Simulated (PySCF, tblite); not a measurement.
# CClNSi: diradical character, part 3 of 4

tblite 0.8.0 and PySCF 2.14.0. Atoms count from 0.

## 16. Diradical character: CASSCF and SC-NEVPT2/def2-SVP (4,4), geometry of multiplicity 1

Job settings and geometry (Å):

```
{"job": {"kind": "cas", "basis": "def2-SVP", "active": "natural", "max": 4, "thr": 0.006, "orbitals": "high"}, "charge": 0, "high_spin_multiplicity": 3}
Si     0.813233     0.984793     0.003103
Cl     2.005045    -0.719982    -0.017798
C     -0.856676     0.083116    -0.011851
N     -1.941037    -0.338382    -0.019163
```

Level: CASSCF and SC-NEVPT2/def2-SVP spin states, gas phase.

The log of the run:

```text
start orbitals: natural orbitals of the high-spin HF determinant (converged)
active space: 4 electrons in 4 orbitals, 20 closed; orbitals optimised for multiplicities 3
macro   0  E = -840.4134728960  dE =  0.000e+00  |g| = 7.171e-02
macro   1  E = -840.4153350182  dE = -1.862e-03  |g| = 2.628e-02
macro   2  E = -840.4155640525  dE = -2.290e-04  |g| = 6.289e-03
macro   3  E = -840.4155725912  dE = -8.539e-06  |g| = 2.243e-03
macro   4  E = -840.4155741317  dE = -1.541e-06  |g| = 6.684e-04
macro   5  E = -840.4155742478  dE = -1.160e-07  |g| = 3.207e-04
macro   6  E = -840.4155742703  dE = -2.250e-08  |g| = 7.950e-05
CASSCF converged, mean energy = -840.4155742703
2S+1 = 3  root 0  E(CAS) = -840.41557427  E(NEVPT2) = -840.84737776  occupations 1.935 1.001 1.000 0.064
2S+1 = 3  root 1  E(CAS) = -840.23789617  E(NEVPT2) = -840.70141224  occupations 1.952 1.008 1.000 0.040
2S+1 = 1  root 0  E(CAS) = -840.46994068  E(NEVPT2) = -840.91613028  occupations 1.930 1.923 0.089 0.058
2S+1 = 1  root 1  E(CAS) = -840.30116809  E(NEVPT2) = -840.78033001  occupations 1.928 1.002 1.000 0.070
2S+1 = 1  root 2  E(CAS) = -840.18402006  E(NEVPT2) = -840.62341345  occupations 1.523 1.068 1.000 0.410
D(spin-spin) = -0.2422 cm-1, E/D = 0.181
D(spin-orbit) = -0.3842 cm-1, D(total) = 0.2501 cm-1, E/D = 0.200
```

Run time: 0.6 s. Hardware: 1 thread of Arm Neoverse V1, shared host; peak memory 0.31 GiB.

J and the spin gap of this run are not to be taken as properties: the orbitals were optimised for multiplicity 3 alone, so the other state lies too high.

## 17. Diradical character: HF/def2-SVP, geometry of multiplicity 1

Job settings and geometry (Å):

```
{"job": {"kind": "bs", "xc": "HF", "basis": "def2-SVP", "rks": true, "grid": 1}, "charge": 0, "high_spin_multiplicity": 3}
Si     0.813233     0.984793     0.003103
Cl     2.005045    -0.719982    -0.017798
C     -0.856676     0.083116    -0.011851
N     -1.941037    -0.338382    -0.019163
```

Level: HF/def2-SVP high-spin, broken-symmetry and restricted single points, gas phase.

The log of the run:

```text
high-spin state, multiplicity 3
final grid: 45872 points
cycle   1  E = -840.2486518782  dE =  3.585e-01  |g| = 3.794e-01  |ddm| = 1.790e+00
cycle   2  E = -840.3182810035  dE = -6.963e-02  |g| = 3.370e-01  |ddm| = 6.963e-01
cycle   3  E = -840.3767912491  dE = -5.851e-02  |g| = 7.041e-02  |ddm| = 3.046e-01
cycle   4  E = -840.3860746066  dE = -9.283e-03  |g| = 3.552e-02  |ddm| = 1.627e-01
cycle   5  E = -840.3888310650  dE = -2.756e-03  |g| = 1.466e-02  |ddm| = 1.004e-01
cycle   6  E = -840.3894334645  dE = -6.024e-04  |g| = 8.163e-03  |ddm| = 4.317e-02
cycle   7  E = -840.3896558965  dE = -2.224e-04  |g| = 5.163e-03  |ddm| = 2.716e-02
cycle   8  E = -840.3897627604  dE = -1.069e-04  |g| = 4.334e-03  |ddm| = 1.596e-02
cycle   9  E = -840.3898531880  dE = -9.043e-05  |g| = 3.983e-03  |ddm| = 1.339e-02
cycle  10  E = -840.3900115235  dE = -1.583e-04  |g| = 3.478e-03  |ddm| = 2.519e-02
cycle  11  E = -840.3902586823  dE = -2.472e-04  |g| = 2.449e-03  |ddm| = 5.057e-02
cycle  12  E = -840.3903715144  dE = -1.128e-04  |g| = 1.540e-03  |ddm| = 3.927e-02
cycle  13  E = -840.3903930316  dE = -2.152e-05  |g| = 1.102e-03  |ddm| = 1.196e-02
cycle  14  E = -840.3904067479  dE = -1.372e-05  |g| = 6.762e-04  |ddm| = 1.331e-02
cycle  15  E = -840.3904092433  dE = -2.495e-06  |g| = 4.599e-04  |ddm| = 3.175e-03
cycle  16  E = -840.3904104389  dE = -1.196e-06  |g| = 2.536e-04  |ddm| = 2.858e-03
cycle  17  E = -840.3904108023  dE = -3.634e-07  |g| = 1.200e-04  |ddm| = 2.166e-03
cycle  18  E = -840.3904108474  dE = -4.513e-08  |g| = 5.297e-05  |ddm| = 6.066e-04
cycle  19  E = -840.3904108596  dE = -1.221e-08  |g| = 2.263e-05  |ddm| = 3.245e-04
cycle  20  E = -840.3904108611  dE = -1.475e-09  |g| = 1.082e-05  |ddm| = 7.385e-05
converged SCF energy = -840.3904108611

broken-symmetry state, M_S = 0, start: spins of the second site flipped
final grid: 23032 points
cycle   1  E = -840.4120311866  dE = -4.766e-02  |g| = 6.705e-02  |ddm| = 3.731e-01
cycle   2  E = -840.4265473955  dE = -1.452e-02  |g| = 4.091e-02  |ddm| = 1.961e-01
cycle   3  E = -840.4357718482  dE = -9.224e-03  |g| = 2.177e-02  |ddm| = 2.302e-01
cycle   4  E = -840.4377060353  dE = -1.934e-03  |g| = 1.560e-02  |ddm| = 8.538e-02
cycle   5  E = -840.4392242522  dE = -1.518e-03  |g| = 8.632e-03  |ddm| = 1.117e-01
cycle   6  E = -840.4397398268  dE = -5.156e-04  |g| = 3.999e-03  |ddm| = 7.669e-02
cycle   7  E = -840.4399013457  dE = -1.615e-04  |g| = 1.861e-03  |ddm| = 5.167e-02
cycle   8  E = -840.4399414127  dE = -4.007e-05  |g| = 1.074e-03  |ddm| = 2.883e-02
cycle   9  E = -840.4399521756  dE = -1.076e-05  |g| = 7.419e-04  |ddm| = 1.494e-02
cycle  10  E = -840.4399565345  dE = -4.359e-06  |g| = 5.202e-04  |ddm| = 9.814e-03
cycle  11  E = -840.4399584885  dE = -1.954e-06  |g| = 3.294e-04  |ddm| = 5.494e-03
cycle  12  E = -840.4399591816  dE = -6.931e-07  |g| = 2.102e-04  |ddm| = 1.634e-03
cycle  13  E = -840.4399594772  dE = -2.955e-07  |g| = 1.089e-04  |ddm| = 1.577e-03
cycle  14  E = -840.4399595520  dE = -7.481e-08  |g| = 6.396e-05  |ddm| = 6.456e-04
cycle  15  E = -840.4399595729  dE = -2.097e-08  |g| = 3.766e-05  |ddm| = 4.528e-04
cycle  16  E = -840.4399595812  dE = -8.289e-09  |g| = 1.529e-05  |ddm| = 3.155e-04
converged SCF energy = -840.4399595812

<S^2> high spin = 2.0977, broken symmetry = 0.1448
E(HS) - E(BS) = 10874.69 cm-1
J_noodleman = -10874.69 cm-1
J_unprojected = -5437.34 cm-1
J_yamaguchi = -5568.38 cm-1

restricted closed-shell singlet
final grid: 23032 points
cycle   1  E = -840.4384819394  dE = -1.045e-02  |g| = 3.889e-02  |ddm| = 3.197e-01
cycle   2  E = -840.4392523650  dE = -7.704e-04  |g| = 2.144e-02  |ddm| = 7.165e-02
cycle   3  E = -840.4394202692  dE = -1.679e-04  |g| = 1.130e-02  |ddm| = 2.436e-02
cycle   4  E = -840.4394998798  dE = -7.961e-05  |g| = 3.935e-03  |ddm| = 1.826e-02
cycle   5  E = -840.4395172185  dE = -1.734e-05  |g| = 1.734e-03  |ddm| = 9.008e-03
cycle   6  E = -840.4395221579  dE = -4.939e-06  |g| = 7.193e-04  |ddm| = 5.279e-03
cycle   7  E = -840.4395231663  dE = -1.008e-06  |g| = 2.973e-04  |ddm| = 2.236e-03
cycle   8  E = -840.4395233396  dE = -1.733e-07  |g| = 8.497e-05  |ddm| = 1.136e-03
cycle   9  E = -840.4395233498  dE = -1.021e-08  |g| = 2.121e-05  |ddm| = 3.170e-04
cycle  10  E = -840.4395233502  dE = -3.788e-10  |g| = 6.153e-06  |ddm| = 6.103e-05
converged SCF energy = -840.4395233502
```

Wall time 0.7 s (1 thread of Arm Neoverse V1, shared host); peak memory 0.31 GiB.

J and the spin gap of this run are not to be taken as properties: the broken-symmetry state has ⟨S²⟩ 0.14 where antiparallel sites give about 1.0, so the electrons meant to stay apart are largely paired.

Key values:

| quantity | value |
| --- | --- |
| closed shell less high spin | -30.8 kcal/mol |

## 18. Diradical character: BP86/def2-SVP, geometry of multiplicity 1

Job settings and geometry (Å):

```
{"job": {"kind": "bs", "xc": "BP86", "basis": "def2-SVP", "rks": true, "grid": 1}, "charge": 0, "high_spin_multiplicity": 3}
Si     0.813233     0.984793     0.003103
Cl     2.005045    -0.719982    -0.017798
C     -0.856676     0.083116    -0.011851
N     -1.941037    -0.338382    -0.019163
```

Level: BP86/def2-SVP high-spin, broken-symmetry and restricted single points, gas phase.

The log of the run:

```text
high-spin state, multiplicity 3
final grid: 23032 points
cycle   1  E = -842.2221338686  dE = -3.057e-02  |g| = 1.087e-01  |ddm| = 5.573e-01
cycle   2  E = -842.1905020836  dE =  3.163e-02  |g| = 2.623e-01  |ddm| = 4.392e-01
cycle   3  E = -842.2282612664  dE = -3.776e-02  |g| = 8.446e-02  |ddm| = 2.731e-01
cycle   4  E = -842.2317081373  dE = -3.447e-03  |g| = 2.638e-02  |ddm| = 1.023e-01
cycle   5  E = -842.2321558231  dE = -4.477e-04  |g| = 5.535e-03  |ddm| = 3.340e-02
cycle   6  E = -842.2322127652  dE = -5.694e-05  |g| = 2.189e-03  |ddm| = 1.526e-02
cycle   7  E = -842.2322197038  dE = -6.939e-06  |g| = 9.606e-04  |ddm| = 6.089e-03
cycle   8  E = -842.2322204788  dE = -7.750e-07  |g| = 2.422e-04  |ddm| = 1.614e-03
cycle   9  E = -842.2322205096  dE = -3.085e-08  |g| = 1.527e-04  |ddm| = 5.608e-04
cycle  10  E = -842.2322205274  dE = -1.781e-08  |g| = 5.334e-05  |ddm| = 3.273e-04
cycle  11  E = -842.2322205298  dE = -2.416e-09  |g| = 7.216e-06  |ddm| = 9.639e-05
converged SCF energy = -842.2322205298

broken-symmetry state, M_S = 0, start: spins of the second site flipped
final grid: 23032 points
cycle   1  E = -842.2944622639  dE = -7.244e-02  |g| = 6.914e-02  |ddm| = 1.024e+00
cycle   2  E = -842.2944163688  dE =  4.590e-05  |g| = 1.107e-01  |ddm| = 2.984e-01
cycle   3  E = -842.2985389838  dE = -4.123e-03  |g| = 7.195e-02  |ddm| = 1.299e-01
cycle   4  E = -842.3012652405  dE = -2.726e-03  |g| = 1.779e-02  |ddm| = 8.004e-02
cycle   5  E = -842.3016696944  dE = -4.045e-04  |g| = 1.041e-02  |ddm| = 5.127e-02
cycle   6  E = -842.3019659627  dE = -2.963e-04  |g| = 4.337e-03  |ddm| = 5.706e-02
cycle   7  E = -842.3020531446  dE = -8.718e-05  |g| = 1.600e-03  |ddm| = 4.021e-02
cycle   8  E = -842.3020635967  dE = -1.045e-05  |g| = 7.769e-04  |ddm| = 1.579e-02
cycle   9  E = -842.3020645396  dE = -9.429e-07  |g| = 1.811e-04  |ddm| = 4.304e-03
cycle  10  E = -842.3020645693  dE = -2.973e-08  |g| = 6.053e-05  |ddm| = 4.981e-04
cycle  11  E = -842.3020645732  dE = -3.864e-09  |g| = 1.559e-05  |ddm| = 2.564e-04
converged SCF energy = -842.3020645732

<S^2> high spin = 2.0031, broken symmetry = 0.0000
E(HS) - E(BS) = 15329.00 cm-1
J_noodleman = -15329.00 cm-1
J_unprojected = -7664.50 cm-1
J_yamaguchi = -7652.76 cm-1

restricted closed-shell singlet
final grid: 23032 points
cycle   1  E = -842.2957793123  dE = -1.445e-03  |g| = 1.426e-01  |ddm| = 5.783e-01
cycle   2  E = -842.2608197090  dE =  3.496e-02  |g| = 3.963e-01  |ddm| = 5.100e-01
cycle   3  E = -842.2995274599  dE = -3.871e-02  |g| = 9.665e-02  |ddm| = 3.261e-01
cycle   4  E = -842.3019444058  dE = -2.417e-03  |g| = 1.765e-02  |ddm| = 1.040e-01
cycle   5  E = -842.3020620938  dE = -1.177e-04  |g| = 2.810e-03  |ddm| = 3.353e-02
cycle   6  E = -842.3020644009  dE = -2.307e-06  |g| = 7.650e-04  |ddm| = 3.708e-03
cycle   7  E = -842.3020645458  dE = -1.449e-07  |g| = 2.774e-04  |ddm| = 1.169e-03
cycle   8  E = -842.3020645724  dE = -2.660e-08  |g| = 5.036e-05  |ddm| = 4.914e-04
cycle   9  E = -842.3020645733  dE = -9.411e-10  |g| = 9.271e-06  |ddm| = 7.501e-05
converged SCF energy = -842.3020645733
```

Run time: 4.5 s. Hardware: 1 thread of Arm Neoverse V1, shared host; peak memory 0.31 GiB.

The broken-symmetry state collapsed to a closed shell, so its J has no meaning.

From this job:

| quantity | value |
| --- | --- |
| closed shell less high spin | -43.8 kcal/mol |

## 19. Diradical character: r2SCAN/def2-SVP, geometry of multiplicity 1

Job settings and geometry (Å):

```
{"job": {"kind": "bs", "xc": "r2SCAN", "basis": "def2-SVP", "rks": true, "grid": 2}, "charge": 0, "high_spin_multiplicity": 3}
Si     0.813233     0.984793     0.003103
Cl     2.005045    -0.719982    -0.017798
C     -0.856676     0.083116    -0.011851
N     -1.941037    -0.338382    -0.019163
```

Level: r2SCAN/def2-SVP high-spin, broken-symmetry and restricted single points, gas phase.

The log of the run:

```text
high-spin state, multiplicity 3
final grid: 45872 points
cycle   1  E = -842.0545130185  dE = -2.132e-02  |g| = 6.705e-02  |ddm| = 3.840e-01
cycle   2  E = -842.0485027424  dE =  6.010e-03  |g| = 1.307e-01  |ddm| = 2.312e-01
cycle   3  E = -842.0578465079  dE = -9.344e-03  |g| = 4.470e-02  |ddm| = 1.389e-01
cycle   4  E = -842.0588254162  dE = -9.789e-04  |g| = 1.633e-02  |ddm| = 4.785e-02
cycle   5  E = -842.0591313980  dE = -3.060e-04  |g| = 6.373e-03  |ddm| = 2.744e-02
cycle   6  E = -842.0592547062  dE = -1.233e-04  |g| = 2.654e-03  |ddm| = 2.629e-02
cycle   7  E = -842.0592664864  dE = -1.178e-05  |g| = 1.721e-03  |ddm| = 9.249e-03
cycle   8  E = -842.0592690852  dE = -2.599e-06  |g| = 4.781e-04  |ddm| = 3.016e-03
cycle   9  E = -842.0592693367  dE = -2.515e-07  |g| = 1.588e-04  |ddm| = 1.127e-03
cycle  10  E = -842.0592693678  dE = -3.110e-08  |g| = 4.004e-05  |ddm| = 3.904e-04
cycle  11  E = -842.0592693693  dE = -1.506e-09  |g| = 3.340e-05  |ddm| = 9.136e-05
converged SCF energy = -842.0592693693

broken-symmetry state, M_S = 0, start: spins of the second site flipped
final grid: 45872 points
cycle   1  E = -842.1117733284  dE = -6.700e-02  |g| = 6.075e-02  |ddm| = 8.997e-01
cycle   2  E = -842.1127307724  dE = -9.574e-04  |g| = 9.130e-02  |ddm| = 2.371e-01
cycle   3  E = -842.1159932783  dE = -3.263e-03  |g| = 5.591e-02  |ddm| = 1.049e-01
cycle   4  E = -842.1180591983  dE = -2.066e-03  |g| = 1.367e-02  |ddm| = 7.443e-02
cycle   5  E = -842.1187338589  dE = -6.747e-04  |g| = 9.340e-03  |ddm| = 6.972e-02
cycle   6  E = -842.1193223958  dE = -5.885e-04  |g| = 5.978e-03  |ddm| = 9.117e-02
cycle   7  E = -842.1195749588  dE = -2.526e-04  |g| = 3.394e-03  |ddm| = 6.307e-02
cycle   8  E = -842.1197130529  dE = -1.381e-04  |g| = 2.060e-03  |ddm| = 6.612e-02
cycle   9  E = -842.1197432549  dE = -3.020e-05  |g| = 6.398e-04  |ddm| = 3.843e-02
cycle  10  E = -842.1197447005  dE = -1.446e-06  |g| = 2.247e-04  |ddm| = 9.699e-03
cycle  11  E = -842.1197447355  dE = -3.507e-08  |g| = 6.331e-05  |ddm| = 4.315e-04
cycle  12  E = -842.1197447440  dE = -8.432e-09  |g| = 3.402e-05  |ddm| = 6.146e-04
converged SCF energy = -842.1197447440

<S^2> high spin = 2.0067, broken symmetry = 0.0000
E(HS) - E(BS) = 13272.81 cm-1
J_noodleman = -13272.81 cm-1
J_unprojected = -6636.41 cm-1
J_yamaguchi = -6614.20 cm-1

restricted closed-shell singlet
final grid: 45872 points
cycle   1  E = -842.1155849417  dE = -4.837e-03  |g| = 1.145e-01  |ddm| = 5.593e-01
cycle   2  E = -842.0951191304  dE =  2.047e-02  |g| = 3.068e-01  |ddm| = 3.925e-01
cycle   3  E = -842.1187968230  dE = -2.368e-02  |g| = 5.819e-02  |ddm| = 2.405e-01
cycle   4  E = -842.1196878403  dE = -8.910e-04  |g| = 1.226e-02  |ddm| = 7.148e-02
cycle   5  E = -842.1197423174  dE = -5.448e-05  |g| = 2.733e-03  |ddm| = 2.155e-02
cycle   6  E = -842.1197446201  dE = -2.303e-06  |g| = 6.346e-04  |ddm| = 3.876e-03
cycle   7  E = -842.1197447329  dE = -1.128e-07  |g| = 1.902e-04  |ddm| = 1.070e-03
cycle   8  E = -842.1197447455  dE = -1.254e-08  |g| = 2.096e-05  |ddm| = 3.000e-04
cycle   9  E = -842.1197447456  dE = -1.345e-10  |g| = 4.986e-06  |ddm| = 3.376e-05
converged SCF energy = -842.1197447456
```

Wall time 9.8 s (1 thread of Arm Neoverse V1, shared host); peak memory 0.31 GiB.

The broken-symmetry state collapsed to a closed shell, so its J has no meaning.

In short:

| quantity | value |
| --- | --- |
| closed shell less high spin | -37.9 kcal/mol |

## 20. Diradical character: HF/ANO-RCC-VDZP, X2C, grid 3, geometry of multiplicity 1

Job settings and geometry (Å):

```
{"job": {"kind": "bs", "xc": "HF", "basis": "ANO-RCC-VDZP", "rks": true, "grid": 3, "x2c": true}, "charge": 0, "high_spin_multiplicity": 3}
Si     0.813233     0.984793     0.003103
Cl     2.005045    -0.719982    -0.017798
C     -0.856676     0.083116    -0.011851
N     -1.941037    -0.338382    -0.019163
```

Method: HF/ANO-RCC-VDZP high-spin, broken-symmetry and restricted single points, scalar X2C, gas phase.

The log of the run:

```text
high-spin state, multiplicity 3
final grid: 66080 points
cycle   1  E = -842.6766638726  dE =  4.356e-01  |g| = 3.710e-01  |ddm| = 2.266e+00
cycle   2  E = -842.7460889062  dE = -6.943e-02  |g| = 3.358e-01  |ddm| = 8.008e-01
cycle   3  E = -842.8049200603  dE = -5.883e-02  |g| = 7.223e-02  |ddm| = 3.237e-01
cycle   4  E = -842.8148445642  dE = -9.925e-03  |g| = 3.712e-02  |ddm| = 1.999e-01
cycle   5  E = -842.8180455752  dE = -3.201e-03  |g| = 1.581e-02  |ddm| = 1.284e-01
cycle   6  E = -842.8187693493  dE = -7.238e-04  |g| = 8.606e-03  |ddm| = 5.781e-02
cycle   7  E = -842.8190112911  dE = -2.419e-04  |g| = 5.175e-03  |ddm| = 3.536e-02
cycle   8  E = -842.8191128182  dE = -1.015e-04  |g| = 4.250e-03  |ddm| = 2.061e-02
cycle   9  E = -842.8191963531  dE = -8.353e-05  |g| = 3.880e-03  |ddm| = 1.755e-02
cycle  10  E = -842.8193285060  dE = -1.322e-04  |g| = 3.464e-03  |ddm| = 3.004e-02
cycle  11  E = -842.8195403634  dE = -2.119e-04  |g| = 2.699e-03  |ddm| = 5.836e-02
cycle  12  E = -842.8196968988  dE = -1.565e-04  |g| = 1.707e-03  |ddm| = 6.669e-02
cycle  13  E = -842.8197308488  dE = -3.395e-05  |g| = 1.203e-03  |ddm| = 2.496e-02
cycle  14  E = -842.8197450676  dE = -1.422e-05  |g| = 8.408e-04  |ddm| = 1.549e-02
cycle  15  E = -842.8197503628  dE = -5.295e-06  |g| = 5.990e-04  |ddm| = 8.537e-03
cycle  16  E = -842.8197529734  dE = -2.611e-06  |g| = 3.164e-04  |ddm| = 6.571e-03
cycle  17  E = -842.8197535707  dE = -5.973e-07  |g| = 1.571e-04  |ddm| = 3.078e-03
cycle  18  E = -842.8197536863  dE = -1.156e-07  |g| = 7.430e-05  |ddm| = 1.372e-03
cycle  19  E = -842.8197537023  dE = -1.600e-08  |g| = 3.525e-05  |ddm| = 4.212e-04
cycle  20  E = -842.8197537053  dE = -2.972e-09  |g| = 1.891e-05  |ddm| = 1.458e-04
converged SCF energy = -842.8197537053

broken-symmetry state, M_S = 0, start: spins of the second site flipped
final grid: 66080 points
cycle   1  E = -842.8422945331  dE = -4.747e-02  |g| = 6.681e-02  |ddm| = 4.639e-01
cycle   2  E = -842.8565649046  dE = -1.427e-02  |g| = 4.047e-02  |ddm| = 2.451e-01
cycle   3  E = -842.8654646223  dE = -8.900e-03  |g| = 2.111e-02  |ddm| = 2.898e-01
cycle   4  E = -842.8672535208  dE = -1.789e-03  |g| = 1.504e-02  |ddm| = 1.039e-01
cycle   5  E = -842.8686482858  dE = -1.395e-03  |g| = 8.427e-03  |ddm| = 1.340e-01
cycle   6  E = -842.8690956369  dE = -4.474e-04  |g| = 3.827e-03  |ddm| = 8.749e-02
cycle   7  E = -842.8692295388  dE = -1.339e-04  |g| = 1.639e-03  |ddm| = 5.768e-02
cycle   8  E = -842.8692568265  dE = -2.729e-05  |g| = 8.347e-04  |ddm| = 2.995e-02
cycle   9  E = -842.8692618122  dE = -4.986e-06  |g| = 5.474e-04  |ddm| = 1.179e-02
cycle  10  E = -842.8692635717  dE = -1.759e-06  |g| = 3.945e-04  |ddm| = 6.337e-03
cycle  11  E = -842.8692645368  dE = -9.651e-07  |g| = 2.688e-04  |ddm| = 3.239e-03
cycle  12  E = -842.8692650602  dE = -5.235e-07  |g| = 1.700e-04  |ddm| = 2.089e-03
cycle  13  E = -842.8692652744  dE = -2.141e-07  |g| = 9.811e-05  |ddm| = 1.493e-03
cycle  14  E = -842.8692653423  dE = -6.787e-08  |g| = 5.706e-05  |ddm| = 8.925e-04
cycle  15  E = -842.8692653603  dE = -1.800e-08  |g| = 3.273e-05  |ddm| = 5.183e-04
cycle  16  E = -842.8692653649  dE = -4.641e-09  |g| = 1.398e-05  |ddm| = 2.415e-04
converged SCF energy = -842.8692653649

<S^2> high spin = 2.0993, broken symmetry = 0.1923
E(HS) - E(BS) = 10866.55 cm-1
J_noodleman = -10866.55 cm-1
J_unprojected = -5433.28 cm-1
J_yamaguchi = -5698.30 cm-1

restricted closed-shell singlet
final grid: 66080 points
cycle   1  E = -842.8672772079  dE = -1.059e-02  |g| = 3.955e-02  |ddm| = 3.900e-01
cycle   2  E = -842.8681511326  dE = -8.739e-04  |g| = 2.137e-02  |ddm| = 9.001e-02
cycle   3  E = -842.8683352724  dE = -1.841e-04  |g| = 1.188e-02  |ddm| = 3.066e-02
cycle   4  E = -842.8684258300  dE = -9.056e-05  |g| = 4.331e-03  |ddm| = 2.477e-02
cycle   5  E = -842.8684452817  dE = -1.945e-05  |g| = 1.852e-03  |ddm| = 1.197e-02
cycle   6  E = -842.8684508796  dE = -5.598e-06  |g| = 7.453e-04  |ddm| = 7.407e-03
cycle   7  E = -842.8684519709  dE = -1.091e-06  |g| = 3.138e-04  |ddm| = 3.233e-03
cycle   8  E = -842.8684521624  dE = -1.915e-07  |g| = 9.710e-05  |ddm| = 1.590e-03
cycle   9  E = -842.8684521760  dE = -1.354e-08  |g| = 2.229e-05  |ddm| = 4.630e-04
cycle  10  E = -842.8684521765  dE = -4.804e-10  |g| = 7.185e-06  |ddm| = 7.414e-05
converged SCF energy = -842.8684521765
```

Wall time 2.2 s (1 thread of Arm Neoverse V1, shared host); peak memory 0.31 GiB.

J and the spin gap of this run are not to be taken as properties: the broken-symmetry state has ⟨S²⟩ 0.19 where antiparallel sites give about 1.0, so the electrons meant to stay apart are largely paired.

Key values:

| quantity | value |
| --- | --- |
| closed shell less high spin | -30.6 kcal/mol |

(Part 3 of 4 ends here.)
